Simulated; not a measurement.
# Mg + NaH (NaMgH): an exchange reaction of three atoms

A grid of calculations on Mg + NaH (the system Mg + HNa), to see where the energy is lowest and how it rises around there.

Computed with an electronic-structure code. Level: RKS wB97X-V/aug-cc-pVTZ.

## Step 1: The part Mg alone, at the geometry typed

Contents of input.yaml:

```yaml
crystal:
  periodic: [false, false, false]
  atoms:
    - { symbol: Mg, position_ang: [0.0, 0.0, 0.0] }
basis:
  gaussian: { orbitals: aug-cc-pVTZ }
hamiltonian:
  xc: { name: wB97X-V }
```

Command:

```sh
$ dft run input.yaml --threads 1 --pin off --max-ram 2560MiB --backend cpu --events-out ev --progress --plain --runs-dir out
```

Log:

```text
Warning: RAYON_NUM_THREADS=1 ignored (pool sized by the plan → 1); use --threads N
Engine: dft, x86_64-unknown-linux-gnu
Functional definition: wB97X-V
  parameter omega = 0.3/bohr
  parameter cx = 0.167
  parameter cx1 = 0.603
  parameter cx2 = 1.194
  parameter css0 = 0.556
  parameter css1 = -0.257
  parameter cos0 = 1.219
  parameter cos1 = -1.850
  parameter b = 6.0
  parameter c = 0.01
  exchange = spin_sum(e_x_unif_sr(omega)*poly(b97_u_x, 1 - cx, cx1, cx2)) + cx*exact_x_sr(omega) + exact_x_lr(omega)
  correlation = spin_sum(e_c_pw_same_spin*poly(b97_u_same, css0, css1))
      + integral(e_c_pw_opposite_spin*poly(b97_u_opposite, cos0, cos1)) + vv10(b, c)
348 factors; their error is unknown
113 factors; integrals over basis functions are off by at most 1.2e-4 eV
mean field evaluation 1: about -5443.1798 eV, gradient 9.4e-1 eV
mean field evaluation 2: about -5443.1827 eV, gradient 2.5e-1 eV
mean field evaluation 4: about -5443.1826 eV, gradient 4.6e-2 eV
mean field evaluation 8: about -5443.1978 eV, gradient 9.8e-4 eV
mean field -5443.19776347 eV, -200.0338282755 hartree, gradient 7.6e-6 eV, S^2 0.000000; 0 other end points of the search recorded, 0 dependent functions left out
reference -5443.19776235 eV, -200.0338282344 hartree; 6, 6 occupied and 44, 44 virtual orbitals, 348 factors
Total energy: -5443.19776235 eV, -200.0338282344 hartree
```

Run time: 0.6 s. Hardware: 1 thread of AMD EPYC 9R45 (Zen 5), shared host; peak memory 0.12 GiB.

## Step 2: Reference run: NaH, relaxed

Contents of input.yaml:

```yaml
crystal:
  periodic: [false, false, false]
  atoms:
    - { symbol: Na, position_ang: [0.0, 0.0, 0.0] }
    - { symbol: H, position_ang: [1.97, 0.0, 0.0] }
basis:
  gaussian: { orbitals: aug-cc-pVTZ }
hamiltonian:
  xc: { name: wB97X-V }
output:
  forces: true
relax:
  f_tol: 0.003
  max_steps: 120
```

Command:

```sh
$ dft run input.yaml --threads 1 --pin off --max-ram 2560MiB --backend cpu --events-out ev --progress --plain --runs-dir out
```

Log:

```text
Warning: RAYON_NUM_THREADS=1 ignored (pool sized by the plan → 1); use --threads N
The last accepted step is kept in <dir> (removed where the run ends without a failure and the disk answers)
Engine: dft, x86_64-unknown-linux-gnu
Functional definition: wB97X-V
  parameter omega = 0.3/bohr
  parameter cx = 0.167
  parameter cx1 = 0.603
  parameter cx2 = 1.194
  parameter css0 = 0.556
  parameter css1 = -0.257
  parameter cos0 = 1.219
  parameter cos1 = -1.850
  parameter b = 6.0
  parameter c = 0.01
  exchange = spin_sum(e_x_unif_sr(omega)*poly(b97_u_x, 1 - cx, cx1, cx2)) + cx*exact_x_sr(omega) + exact_x_lr(omega)
  correlation = spin_sum(e_c_pw_same_spin*poly(b97_u_same, css0, css1))
      + integral(e_c_pw_opposite_spin*poly(b97_u_opposite, cos0, cos1)) + vv10(b, c)
379 factors; their error is unknown
201 factors; integrals over basis functions are off by at most 3.5e-5 eV
mean field evaluation 1: about -4429.9119 eV, gradient 9.6e0 eV
mean field evaluation 2: about -4430.3978 eV, gradient 1.6e0 eV
mean field evaluation 4: about -4430.4095 eV, gradient 2.5e-1 eV
mean field evaluation 8: about -4430.4319 eV, gradient 1.5e-2 eV
mean field evaluation 16: about -4430.4319 eV, gradient 1.4e-5 eV
mean field -4430.43190804 eV, -162.8153695658 hartree, gradient 1.4e-5 eV, S^2 0.000000; 0 other end points of the search recorded, 0 dependent functions left out
the calculation of the forces begins
reference -4430.43190562 eV, -162.8153694768 hartree; 6, 6 occupied and 67, 67 virtual orbitals, 379 factors
relax step   1: F+E_penalty+E_count = -4430.43190804 eV  Δ(F+E_penalty+E_count) = +0.000e0 eV  max|allowed force component| = 3.640e-1 eV/Å  Δτ_max = 0.0000 Å  (24 SCF iters, accepted)
these checks for a lower state are left out or cut short: starts, cluster_reference, orbital_swaps, neighbouring_geometries, increment
379 factors; their error is unknown
201 factors; integrals over basis functions are off by at most 3.5e-5 eV
mean field -4430.43767697 eV, -162.8155815702 hartree, gradient 6.9e-6 eV, S^2 0.000000; 0 other end points of the search recorded, 0 dependent functions left out
the calculation of the forces begins
reference -4430.43767458 eV, -162.8155814821 hartree; 6, 6 occupied and 67, 67 virtual orbitals, 379 factors
relax step   2: F+E_penalty+E_count = -4430.43767697 eV  Δ(F+E_penalty+E_count) = -5.769e-3 eV  max|allowed force component| = 3.366e-1 eV/Å  Δτ_max = 0.0714 Å  (27 SCF iters, accepted)
these checks for a lower state are left out or cut short: starts, cluster_reference, orbital_swaps, neighbouring_geometries, increment
379 factors; their error is unknown
201 factors; integrals over basis functions are off by at most 3.5e-5 eV
mean field evaluation 32: about -4430.4474 eV, gradient 7.1e-6 eV
mean field -4430.44735107 eV, -162.8159370868 hartree, gradient 7.1e-6 eV, S^2 0.000000; 0 other end points of the search recorded, 0 dependent functions left out
the calculation of the forces begins
reference -4430.44734867 eV, -162.8159369984 hartree; 6, 6 occupied and 67, 67 virtual orbitals, 379 factors
relax step   3: F+E_penalty+E_count = -4430.44735107 eV  Δ(F+E_penalty+E_count) = -9.674e-3 eV  max|allowed force component| = 4.354e-2 eV/Å  Δτ_max = 0.0260 Å  (26 SCF iters, accepted)
these checks for a lower state are left out or cut short: starts, cluster_reference, orbital_swaps, neighbouring_geometries, increment
379 factors; their error is unknown
201 factors; integrals over basis functions are off by at most 3.5e-5 eV
mean field -4430.44753524 eV, -162.8159438550 hartree, gradient 8.7e-6 eV, S^2 0.000000; 0 other end points of the search recorded, 0 dependent functions left out
the calculation of the forces begins
reference -4430.44753284 eV, -162.8159437665 hartree; 6, 6 occupied and 67, 67 virtual orbitals, 379 factors
relax step   4: F+E_penalty+E_count = -4430.44753524 eV  Δ(F+E_penalty+E_count) = -1.842e-4 eV  max|allowed force component| = 2.053e-3 eV/Å  Δτ_max = 0.0045 Å  (22 SCF iters, accepted)
379 factors; their error is unknown
201 factors; integrals over basis functions are off by at most 3.5e-5 eV
mean field -4430.44753524 eV, -162.8159438550 hartree, gradient 2.7e-5 eV, S^2 0.000000; 1 other end points of the search recorded, 0 dependent functions left out
the calculation of the forces begins
reference -4430.44753284 eV, -162.8159437665 hartree; 6, 6 occupied and 67, 67 virtual orbitals, 379 factors
Total energy: -4430.44753284 eV, -162.8159437665 hartree
Atom 0 at     0.040903    -0.000000    -0.000000 Å, force     0.002053     0.000000    -0.000000 eV/Å
Atom 1 at     1.929097     0.000000     0.000000 Å, force    -0.002053     0.000000     0.000000 eV/Å
Dipole moment:    -1.386608     0.000000    -0.000000 e Å
```

Wall time 6.8 s (1 thread of AMD EPYC 9R45 (Zen 5), shared host); peak memory 0.17 GiB.

The steps of the relaxation:

```
step  energy from step 1 (eV)  largest force component (eV/Å)
   1                   0.0000                          0.3640
   2                  -0.0058                          0.3366
   3                  -0.0154                          0.0435
   4                  -0.0156                          0.0021
```

The bond:

```
  bond  before (Å)  after (Å)  change (Å)
Na1–H2       1.970      1.888      -0.082
```

## Step 3: Plan of the scan

First coordinate, distance Mg1–Na2: 11 values from 2.456 to 4.056 Å. Second coordinate, distance Na2–H3: 11 values from 1.576 to 3.176 Å.

Nothing else is relaxed (the angle Mg1–Na2–H3 is fixed at 180 degrees). Energies count from Mg far from the relaxed NaH (each part in its own basis). Points are written as (first, second).

Below, 3 of the grid's runs; all are launched alike.

## Step 4: Grid point (2.536 Å, 1.773 Å)

Contents of input.yaml:

```yaml
crystal:
  periodic: [false, false, false]
  atoms:
    - { symbol: Mg, position_ang: [-2.536, 0.0, 0.0] }
    - { symbol: Na, position_ang: [0.0, 0.0, 0.0] }
    - { symbol: H, position_ang: [1.773, 0.0, 0.0] }
basis:
  gaussian: { orbitals: aug-cc-pVTZ }
hamiltonian:
  xc: { name: wB97X-V }
output:
  forces: true
```

Command:

```sh
$ dft run input.yaml --threads 1 --pin off --max-ram 2560MiB --backend cpu --events-out ev --progress --plain --runs-dir out
```

Log:

```text
Warning: RAYON_NUM_THREADS=1 ignored (pool sized by the plan → 1); use --threads N
Engine: dft, x86_64-unknown-linux-gnu
Functional definition: wB97X-V
  parameter omega = 0.3/bohr
  parameter cx = 0.167
  parameter cx1 = 0.603
  parameter cx2 = 1.194
  parameter css0 = 0.556
  parameter css1 = -0.257
  parameter cos0 = 1.219
  parameter cos1 = -1.850
  parameter b = 6.0
  parameter c = 0.01
  exchange = spin_sum(e_x_unif_sr(omega)*poly(b97_u_x, 1 - cx, cx1, cx2)) + cx*exact_x_sr(omega) + exact_x_lr(omega)
  correlation = spin_sum(e_c_pw_same_spin*poly(b97_u_same, css0, css1))
      + integral(e_c_pw_opposite_spin*poly(b97_u_opposite, cos0, cos1)) + vv10(b, c)
727 factors; their error is unknown
284 factors; integrals over basis functions are off by at most 9.4e-5 eV
mean field evaluation 1: about -9872.2779 eV, gradient 1.2e1 eV
mean field evaluation 2: about -9873.0888 eV, gradient 2.5e0 eV
mean field evaluation 4: about -9873.1189 eV, gradient 4.8e-1 eV
mean field evaluation 8: about -9873.1603 eV, gradient 8.7e-2 eV
mean field evaluation 16: about -9873.1603 eV, gradient 2.2e-5 eV
mean field -9873.16031601 eV, -362.8319493451 hartree, gradient 2.2e-5 eV, S^2 0.000000; 0 other end points of the search recorded, 0 dependent functions left out
the calculation of the forces begins
reference -9873.16031402 eV, -362.8319492718 hartree; 12, 12 occupied and 111, 111 virtual orbitals, 727 factors
Total energy: -9873.16031402 eV, -362.8319492718 hartree
Atom 0 at    -2.536000     0.000000     0.000000 Å, force    -1.612481     0.000000     0.000000 eV/Å
Atom 1 at     0.000000     0.000000     0.000000 Å, force     0.813122    -0.000000    -0.000000 eV/Å
Atom 2 at     1.773000     0.000000     0.000000 Å, force     0.799359    -0.000000     0.000000 eV/Å
Dipole moment:    -1.681161     0.000000    -0.000000 e Å
```

It took 4.9 s on 1 thread of AMD EPYC 9R45 (Zen 5), shared host; peak memory 0.29 GiB.

On the map this point reads 47 kJ/mol.

## Step 5: The run at (2.790 Å, 1.576 Å)

Contents of input.yaml:

```yaml
crystal:
  periodic: [false, false, false]
  atoms:
    - { symbol: Mg, position_ang: [-2.79, 0.0, 0.0] }
    - { symbol: Na, position_ang: [0.0, 0.0, 0.0] }
    - { symbol: H, position_ang: [1.576, 0.0, 0.0] }
basis:
  gaussian: { orbitals: aug-cc-pVTZ }
hamiltonian:
  xc: { name: wB97X-V }
output:
  forces: true
```

Command:

```sh
$ dft run input.yaml --threads 1 --pin off --max-ram 2560MiB --backend cpu --events-out ev --progress --plain --runs-dir out
```

Log:

```text
Warning: RAYON_NUM_THREADS=1 ignored (pool sized by the plan → 1); use --threads N
Engine: dft, x86_64-unknown-linux-gnu
Functional definition: wB97X-V
  parameter omega = 0.3/bohr
  parameter cx = 0.167
  parameter cx1 = 0.603
  parameter cx2 = 1.194
  parameter css0 = 0.556
  parameter css1 = -0.257
  parameter cos0 = 1.219
  parameter cos1 = -1.850
  parameter b = 6.0
  parameter c = 0.01
  exchange = spin_sum(e_x_unif_sr(omega)*poly(b97_u_x, 1 - cx, cx1, cx2)) + cx*exact_x_sr(omega) + exact_x_lr(omega)
  correlation = spin_sum(e_c_pw_same_spin*poly(b97_u_same, css0, css1))
      + integral(e_c_pw_opposite_spin*poly(b97_u_opposite, cos0, cos1)) + vv10(b, c)
727 factors; their error is unknown
284 factors; integrals over basis functions are off by at most 9.8e-5 eV
mean field evaluation 1: about -9872.3107 eV, gradient 1.2e1 eV
mean field evaluation 2: about -9873.0607 eV, gradient 2.5e0 eV
mean field evaluation 4: about -9873.0904 eV, gradient 4.6e-1 eV
mean field evaluation 8: about -9873.1320 eV, gradient 8.1e-2 eV
mean field evaluation 16: about -9873.1320 eV, gradient 2.2e-5 eV
mean field -9873.13202183 eV, -362.8309095529 hartree, gradient 2.2e-5 eV, S^2 0.000000; 0 other end points of the search recorded, 0 dependent functions left out
the calculation of the forces begins
reference -9873.13201979 eV, -362.8309094779 hartree; 12, 12 occupied and 111, 111 virtual orbitals, 727 factors
Total energy: -9873.13201979 eV, -362.8309094779 hartree
Atom 0 at    -2.790000     0.000000     0.000000 Å, force    -0.846854    -0.000000    -0.000000 eV/Å
Atom 1 at     0.000000     0.000000     0.000000 Å, force    -1.914584     0.000000     0.000000 eV/Å
Atom 2 at     1.576000     0.000000     0.000000 Å, force     2.761437     0.000000    -0.000000 eV/Å
Dipole moment:    -1.581077    -0.000000     0.000000 e Å
```

It took 4.7 s on 1 thread of AMD EPYC 9R45 (Zen 5), shared host; peak memory 0.29 GiB.

That is 50 kJ/mol from the zero.

## Step 6: The run at (3.653 Å, 1.910 Å)

Contents of input.yaml:

```yaml
crystal:
  periodic: [false, false, false]
  atoms:
    - { symbol: Mg, position_ang: [-3.653, 0.0, 0.0] }
    - { symbol: Na, position_ang: [0.0, 0.0, 0.0] }
    - { symbol: H, position_ang: [1.91, 0.0, 0.0] }
basis:
  gaussian: { orbitals: aug-cc-pVTZ }
hamiltonian:
  xc: { name: wB97X-V }
output:
  forces: true
```

Command:

```sh
$ dft run input.yaml --threads 1 --pin off --max-ram 2560MiB --backend cpu --events-out ev --progress --plain --runs-dir out
```

Log:

```text
Warning: RAYON_NUM_THREADS=1 ignored (pool sized by the plan → 1); use --threads N
Engine: dft, x86_64-unknown-linux-gnu
Functional definition: wB97X-V
  parameter omega = 0.3/bohr
  parameter cx = 0.167
  parameter cx1 = 0.603
  parameter cx2 = 1.194
  parameter css0 = 0.556
  parameter css1 = -0.257
  parameter cos0 = 1.219
  parameter cos1 = -1.850
  parameter b = 6.0
  parameter c = 0.01
  exchange = spin_sum(e_x_unif_sr(omega)*poly(b97_u_x, 1 - cx, cx1, cx2)) + cx*exact_x_sr(omega) + exact_x_lr(omega)
  correlation = spin_sum(e_c_pw_same_spin*poly(b97_u_same, css0, css1))
      + integral(e_c_pw_opposite_spin*poly(b97_u_opposite, cos0, cos1)) + vv10(b, c)
727 factors; their error is unknown
284 factors; integrals over basis functions are off by at most 1.1e-4 eV
mean field evaluation 1: about -9873.0554 eV, gradient 1.1e1 eV
mean field evaluation 2: about -9873.6825 eV, gradient 2.0e0 eV
mean field evaluation 4: about -9873.7043 eV, gradient 3.9e-1 eV
mean field evaluation 8: about -9873.7440 eV, gradient 2.3e-2 eV
mean field evaluation 16: about -9873.7440 eV, gradient 4.4e-5 eV
mean field -9873.74396559 eV, -362.8533980713 hartree, gradient 4.4e-5 eV, S^2 0.000000; 0 other end points of the search recorded, 0 dependent functions left out
the calculation of the forces begins
reference -9873.74396328 eV, -362.8533979865 hartree; 12, 12 occupied and 111, 111 virtual orbitals, 727 factors
Total energy: -9873.74396328 eV, -362.8533979865 hartree
Atom 0 at    -3.653000     0.000000     0.000000 Å, force     0.009110    -0.000000    -0.000000 eV/Å
Atom 1 at     0.000000     0.000000     0.000000 Å, force     0.044804     0.000000     0.000000 eV/Å
Atom 2 at     1.910000     0.000000     0.000000 Å, force    -0.053915    -0.000000     0.000000 eV/Å
Dipole moment:    -1.788141     0.000000     0.000000 e Å
```

It took 4.3 s on 1 thread of AMD EPYC 9R45 (Zen 5), shared host; peak memory 0.29 GiB.

Energy on the map's scale: −10 kJ/mol.

## Step 7: All points together

121 points were computed. Energies in kJ/mol, from Mg far from the relaxed NaH (each part in its own basis):

```csv
"distance Na2–H3 (Å) ↓, distance Mg1–Na2 (Å) →",2.456,2.536,2.653,2.790,2.942,3.106,3.280,3.462,3.653,3.851,4.056
3.176,179,165,150,137,127,121,119,118,119,120,122
2.971,156,142,127,113,104,98,95,94,95,96,98
2.773,133,119,103,90,81,75,72,71,71,72,74
2.582,110,97,81,68,58,52,49,48,48,49,50
2.400,90,76,60,47,37,31,28,26,27,27,29
2.226,72,59,43,30,20,14,10,9,8,9,11
2.062,60,47,31,18,8,1,−2,−4,−4,−4,−2
1.910,56,42,26,13,3,−4,−7,−9,−10,−9,−8
1.773,61,47,31,18,8,1,−3,−5,−5,−5,−4
1.656,75,61,45,32,22,15,11,9,9,9,10
1.576,93,79,63,50,39,33,28,26,26,26,27
```

The dipole moment (D) at each point:

| distance Na2–H3 (Å) ↓, distance Mg1–Na2 (Å) → | 2.456 | 2.536 | 2.653 | 2.790 | 2.942 | 3.106 | 3.280 | 3.462 | 3.653 | 3.851 | 4.056 |
| --- | --- | --- | --- | --- | --- | --- | --- | --- | --- | --- | --- |
| 3.176 | 13.5 | 13.6 | 13.7 | 13.7 | 13.7 | 13.7 | 13.6 | 13.4 | 13.2 | 13.0 | 12.8 |
| 2.971 | 12.7 | 12.8 | 12.8 | 12.9 | 12.9 | 12.9 | 12.8 | 12.6 | 12.4 | 12.2 | 12.0 |
| 2.773 | 11.9 | 11.9 | 12.0 | 12.1 | 12.1 | 12.1 | 12.0 | 11.9 | 11.7 | 11.5 | 11.3 |
| 2.582 | 11.1 | 11.2 | 11.3 | 11.3 | 11.4 | 11.3 | 11.3 | 11.1 | 11.0 | 10.8 | 10.6 |
| 2.400 | 10.4 | 10.5 | 10.6 | 10.6 | 10.7 | 10.6 | 10.6 | 10.5 | 10.3 | 10.2 | 10.0 |
| 2.226 | 9.7 | 9.8 | 9.9 | 10.0 | 10.0 | 10.0 | 9.9 | 9.8 | 9.7 | 9.5 | 9.4 |
| 2.062 | 9.0 | 9.1 | 9.3 | 9.3 | 9.4 | 9.4 | 9.3 | 9.2 | 9.1 | 9.0 | 8.8 |
| 1.910 | 8.5 | 8.6 | 8.7 | 8.8 | 8.8 | 8.8 | 8.8 | 8.7 | 8.6 | 8.5 | 8.3 |
| 1.773 | 8.0 | 8.1 | 8.2 | 8.3 | 8.3 | 8.3 | 8.3 | 8.2 | 8.1 | 8.0 | 7.9 |
| 1.656 | 7.5 | 7.7 | 7.8 | 7.9 | 7.9 | 7.9 | 7.9 | 7.8 | 7.7 | 7.6 | 7.5 |
| 1.576 | 7.3 | 7.4 | 7.5 | 7.6 | 7.7 | 7.7 | 7.6 | 7.6 | 7.5 | 7.4 | 7.2 |

## Step 8: Results

| quantity | value |
| --- | --- |
| lowest point | (3.653 Å, 1.910 Å), −10 kJ/mol |
| highest computed point | (2.456 Å, 3.176 Å), 189 kJ/mol above the lowest |
| dipole moment (D) | 7.2 at (4.056 Å, 1.576 Å) to 13.7 at (2.790 Å, 3.176 Å); 8.6 at the lowest point |
| time for the whole task | 9.7 min on 1 thread, shared host |

The lowest computed point is at (3.653 Å, 1.910 Å), −10 kJ/mol from Mg far from the relaxed NaH (each part in its own basis). The highest computed point, (2.456 Å, 3.176 Å), lies 189 kJ/mol above the lowest. Round the minimum the two coordinates are nearly uncoupled. The reference is spin-restricted, so regions with a bond pulled apart lie too high.
